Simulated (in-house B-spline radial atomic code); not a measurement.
**Cn⁷⁹⁺: excited configurations**

Aim: the energies of several excited configurations of Cn⁷⁹⁺ above a reference configuration, each from its own self-consistent run.

The numbers are computed with in-house B-spline radial atomic code version 1 (Dirac-Hartree-Fock, average of configuration, Fermi nucleus, basis-set limit), except any that are marked as measured or tabulated.

**1. Starting point**

* element: copernicium (Z = 112)
* charge: +79
* electrons: 33
* configuration: [Ar] 3d10 4s2 4p3
* Hamiltonian: Dirac-Coulomb
* nucleus: Fermi, rms radius 6.072 fm

Outer shells as boxes (Hund's rule):

[Ar] 3d10 4s2 4p3
```
[Ar] core
3d [↑↓][↑↓][↑↓][↑↓][↑↓]
4s [↑↓]
4p [↑ ][↑ ][↑ ]
```

The boxes draw the filling by Hund's rule, which heavy ions in jj coupling don't follow; these runs average over all states of the configuration.

The configuration is taken from the isoelectronic series, and need not be the lowest at this charge.

Settings, as recorded:

```ini
Z = 112
electrons = 33.0
configuration = [Ar] 3d10 4s2 4p3
hamiltonian = dirac
method = hf
spin_polarised = False
nucleus = fermi
rms_radius = 6.071585889341805
mass_number = 285
atomic_mass = 285.177227
speed_of_light = 137.035999084
```

The reference is known from an earlier run: -41068.393619 hartree in all. Up to eight levels, counted from the top:

```
orbital  occupation  energy (eV)  <r> (bohr)
  3s1/2           2     -16036.8      0.1051
  3p1/2           2     -15553.5     0.09717
  3p3/2           4     -12801.8      0.1192
  3d3/2           4     -12090.0      0.1015
  3d5/2           6     -11613.6      0.1075
  4s1/2           2     -7788.97      0.2109
  4p1/2           1     -7572.18      0.2049
  4p3/2           2     -6607.68      0.2362
```

**2. Run with [Ar] 3d9 4s2 4p3 7f1**

Changes to the settings of step 1:

```diff
@@ -2,3 +2,3 @@
 electrons = 33.0
-configuration = [Ar] 3d10 4s2 4p3
+configuration = [Ar] 3d9 4s2 4p3 7f1
 hamiltonian = dirac
```

From the run's result record (rounded, not every field):

```text
{
  "status": "converged",
  "iterations": 8,
  "energy [hartree]": {"total": -40702.615825, "kinetic": 60495.3113452, "nuclear": -106219.750701, "coulomb": 5450.23962633, "exact_exchange": -428.416095955},
  "breit [hartree]": {"gaunt": 81.33317, "retardation": -7.800437, "frequency_dependence": -2.484983},
  "qed [hartree]": {"uehling": -30.93853, "wichmann_kroll": 1.953912},
  "recoil [hartree]": 0.04167961,
  "orbitals [hartree, bohr; first row names the columns]": [
    ["name", "occ", "eps", "<r>"],
    ["1s1/2", 2.0, -7291.5591, 0.0098218],
    ["2s1/2", 2.0, -1661.973, 0.040178],
    ["2p1/2", 2.0, -1623.7323, 0.031201],
    ["2p3/2", 4.0, -1223.3158, 0.044458],
    ["3s1/2", 2.0, -595.42196, 0.10484],
    ["3p1/2", 2.0, -577.83381, 0.096891],
    ["3p3/2", 4.0, -476.03649, 0.11879],
    ["3d3/2", 3.6, -450.73255, 0.10106],
    ["3d5/2", 5.4, -433.04994, 0.10703],
    ["4s1/2", 2.0, -289.77327, 0.20976],
    ["4p1/2", 1.0, -281.92509, 0.20368],
    ["4p3/2", 2.0, -245.98001, 0.23464],
    ["7f5/2", 0.42857, -68.031442, 0.80537],
    ["7f7/2", 0.57143, -67.633789, 0.81082]
  ],
  "sum_r [bohr^k]": {"-1": 949.2804, "1": 4.061587, "2": 1.256516},
  "energy_minus_base [hartree]": 365.777794
}
```

Run time: 0.74 s. Hardware: 1 thread, shared host.

energy_minus_base is the energy less that of the reference run.

**3. [Ne] 3s2 3p5 3d10 4s2 4p4**

Changes to the settings of step 2:

```diff
@@ -2,3 +2,3 @@
 electrons = 33.0
-configuration = [Ar] 3d9 4s2 4p3 7f1
+configuration = [Ne] 3s2 3p5 3d10 4s2 4p4
 hamiltonian = dirac
```

Main fields:

```text
{
  "status": "converged",
  "iterations": 8,
  "energy [hartree]": {"total": -40819.988673, "kinetic": 60521.36482, "nuclear": -106471.410434, "coulomb": 5561.31784123, "exact_exchange": -431.260900723},
  "breit [hartree]": {"gaunt": 81.11421, "retardation": -7.783425, "frequency_dependence": -2.446595},
  "qed [hartree]": {"uehling": -30.89447, "wichmann_kroll": 1.950491},
  "recoil [hartree]": 0.04183449,
  "orbitals [hartree, bohr; first row names the columns]": [
    ["name", "occ", "eps", "<r>"],
    ["1s1/2", 2.0, -7288.7011, 0.009821],
    ["2s1/2", 2.0, -1658.0821, 0.040177],
    ["2p1/2", 2.0, -1619.9243, 0.031218],
    ["2p3/2", 4.0, -1219.3761, 0.044499],
    ["3s1/2", 2.0, -591.59749, 0.10492],
    ["3p1/2", 1.6667, -574.5019, 0.096827],
    ["3p3/2", 3.3333, -473.00368, 0.1187],
    ["3d3/2", 4.0, -446.96358, 0.10123],
    ["3d5/2", 6.0, -429.37205, 0.10719],
    ["4s1/2", 2.0, -287.58809, 0.2103],
    ["4p1/2", 1.3333, -279.42461, 0.2044],
    ["4p3/2", 2.6667, -243.67741, 0.23563]
  ],
  "sum_r [bohr^k]": {"-1": 951.5264, "1": 3.476846, "2": 0.5751106},
  "energy_minus_base [hartree]": 248.404946
}
```

Run time: 0.46 s. Hardware: 1 thread, shared host.

**4. [Ne] 3s2 3p5 3d10 4s2 4p3 7g1**

Changes to the settings of step 3:

```diff
@@ -2,3 +2,3 @@
 electrons = 33.0
-configuration = [Ne] 3s2 3p5 3d10 4s2 4p4
+configuration = [Ne] 3s2 3p5 3d10 4s2 4p3 7g1
 hamiltonian = dirac
```

Main fields:

```text
{
  "status": "converged",
  "iterations": 8,
  "energy [hartree]": {"total": -40630.745668, "kinetic": 60274.2871619, "nuclear": -105930.766855, "coulomb": 5451.6116869, "exact_exchange": -425.877661986},
  "breit [hartree]": {"gaunt": 80.60952, "retardation": -7.708659, "frequency_dependence": -2.422597},
  "qed [hartree]": {"uehling": -30.87944, "wichmann_kroll": 1.949174},
  "recoil [hartree]": 0.04189398,
  "orbitals [hartree, bohr; first row names the columns]": [
    ["name", "occ", "eps", "<r>"],
    ["1s1/2", 2.0, -7293.2733, 0.0098206],
    ["2s1/2", 2.0, -1661.9781, 0.040169],
    ["2p1/2", 2.0, -1623.9379, 0.031211],
    ["2p3/2", 4.0, -1223.1758, 0.044487],
    ["3s1/2", 2.0, -594.75145, 0.10485],
    ["3p1/2", 1.6667, -577.69615, 0.096835],
    ["3p3/2", 3.3333, -476.02159, 0.11869],
    ["3d3/2", 4.0, -450.16655, 0.10111],
    ["3d5/2", 6.0, -432.52571, 0.10706],
    ["4s1/2", 2.0, -289.64066, 0.2098],
    ["4p1/2", 1.0, -281.7656, 0.2038],
    ["4p3/2", 2.0, -245.83388, 0.23481],
    ["7g7/2", 0.44444, -66.429333, 0.77578],
    ["7g9/2", 0.55556, -66.243811, 0.77856]
  ],
  "sum_r [bohr^k]": {"-1": 946.6989, "1": 4.024237, "2": 1.199781},
  "energy_minus_base [hartree]": 437.647951
}
```

It took 0.78 s on 1 thread, shared host.

**5. Run with [Ar] 3d9 4s2 4p3 6p1**

Changes to the settings of step 4:

```diff
@@ -2,3 +2,3 @@
 electrons = 33.0
-configuration = [Ne] 3s2 3p5 3d10 4s2 4p3 7g1
+configuration = [Ar] 3d9 4s2 4p3 6p1
 hamiltonian = dirac
```

Main fields:

```text
{
  "status": "converged",
  "iterations": 8,
  "energy [hartree]": {"total": -40738.6771778, "kinetic": 60546.6448342, "nuclear": -106326.725357, "coulomb": 5470.06951633, "exact_exchange": -428.666171089},
  "breit [hartree]": {"gaunt": 81.44587, "retardation": -7.817255, "frequency_dependence": -2.491586},
  "qed [hartree]": {"uehling": -30.94314, "wichmann_kroll": 1.954293},
  "recoil [hartree]": 0.04167041,
  "orbitals [hartree, bohr; first row names the columns]": [
    ["name", "occ", "eps", "<r>"],
    ["1s1/2", 2.0, -7290.6757, 0.0098219],
    ["2s1/2", 2.0, -1661.2655, 0.04018],
    ["2p1/2", 2.0, -1622.9924, 0.031203],
    ["2p3/2", 4.0, -1222.6312, 0.04446],
    ["3s1/2", 2.0, -594.84999, 0.10485],
    ["3p1/2", 2.0, -577.25544, 0.096898],
    ["3p3/2", 4.0, -475.47857, 0.1188],
    ["3d3/2", 3.6, -450.15263, 0.10108],
    ["3d5/2", 5.4, -432.47736, 0.10704],
    ["4s1/2", 2.0, -289.27438, 0.20978],
    ["4p1/2", 1.0, -281.4258, 0.20368],
    ["4p3/2", 2.0, -245.49436, 0.23466],
    ["6p1/2", 0.33333, -109.88174, 0.53385],
    ["6p3/2", 0.66667, -100.85822, 0.58287]
  ],
  "sum_r [bohr^k]": {"-1": 950.2356, "1": 3.819937, "2": 0.8777904},
  "energy_minus_base [hartree]": 329.716441
}
```

It took 0.57 s on 1 thread, shared host.

**6. [Ar] 3d9 4s2 4p3 6d1**

Changes to the settings of step 5:

```diff
@@ -2,3 +2,3 @@
 electrons = 33.0
-configuration = [Ar] 3d9 4s2 4p3 6p1
+configuration = [Ar] 3d9 4s2 4p3 6d1
 hamiltonian = dirac
```

Main fields:

```text
{
  "status": "converged",
  "iterations": 8,
  "energy [hartree]": {"total": -40731.5639318, "kinetic": 60526.5641767, "nuclear": -106298.294032, "coulomb": 5468.71652486, "exact_exchange": -428.550601009},
  "breit [hartree]": {"gaunt": 81.38514, "retardation": -7.810196, "frequency_dependence": -2.4855},
  "qed [hartree]": {"uehling": -30.93774, "wichmann_kroll": 1.953864},
  "recoil [hartree]": 0.04167362,
  "orbitals [hartree, bohr; first row names the columns]": [
    ["name", "occ", "eps", "<r>"],
    ["1s1/2", 2.0, -7290.8515, 0.0098218],
    ["2s1/2", 2.0, -1661.311, 0.04018],
    ["2p1/2", 2.0, -1623.0545, 0.031202],
    ["2p3/2", 4.0, -1222.6655, 0.04446],
    ["3s1/2", 2.0, -594.87303, 0.10485],
    ["3p1/2", 2.0, -577.27398, 0.096901],
    ["3p3/2", 4.0, -475.50116, 0.11881],
    ["3d3/2", 3.6, -450.17817, 0.10108],
    ["3d5/2", 5.4, -432.50358, 0.10704],
    ["4s1/2", 2.0, -289.30079, 0.20979],
    ["4p1/2", 1.0, -281.44987, 0.20371],
    ["4p3/2", 2.0, -245.51903, 0.2347],
    ["6d3/2", 0.4, -97.78895, 0.57601],
    ["6d5/2", 0.6, -96.062451, 0.58717]
  ],
  "sum_r [bohr^k]": {"-1": 949.9816, "1": 3.836271, "2": 0.9005909},
  "energy_minus_base [hartree]": 336.829687
}
```

Run time: 0.58 s. Hardware: 1 thread, shared host.

**7. The excitation energies**

| net move | configuration | energy above the reference (eV) | largest <r> (bohr) |
| --- | --- | --- | --- |
| 3p → 4p | [Ne] 3s2 3p5 3d10 4s2 4p4 | 6759.44 | 0.236 |
| 3d → 6p | [Ar] 3d9 4s2 4p3 6p1 | 8972.04 | 0.583 |
| 3d → 6d | [Ar] 3d9 4s2 4p3 6d1 | 9165.60 | 0.587 |
| 3d → 7f | [Ar] 3d9 4s2 4p3 7f1 | 9953.32 | 0.811 |
| 3p → 7g | [Ne] 3s2 3p5 3d10 4s2 4p3 7g1 | 11909.0 | 0.779 |

Quantum defects of the promoted electron, δ = n − ζ/√(−2ε) with ζ = 80 and ε its orbital energy in hartree:

| promotion | δ |
| --- | --- |
| 3d → 6p | 0.449 |
| 3d → 6d | 0.249 |
| 3d → 7f | 0.130 |
| 3p → 7g | 0.054 |

The energies run from 6759.44 eV (3p → 4p) to 11909.0 eV (3p → 7g). 5 of them lie more than 2 % above the ionisation threshold that Koopmans' theorem gives (6607.68 eV), where such states can decay by emitting an electron. Of those tabulated, the defect is largest for 6p (0.45) and least for 7g (0.05); at this charge much of the defect is relativistic. Two partly filled shells share a symmetry and can mix in the average, which may lower the energy, for: 3p → 4p; 3d → 6p; 3d → 6d; 3p → 7g. These are averages over configurations, without correlation, not spectroscopic levels.
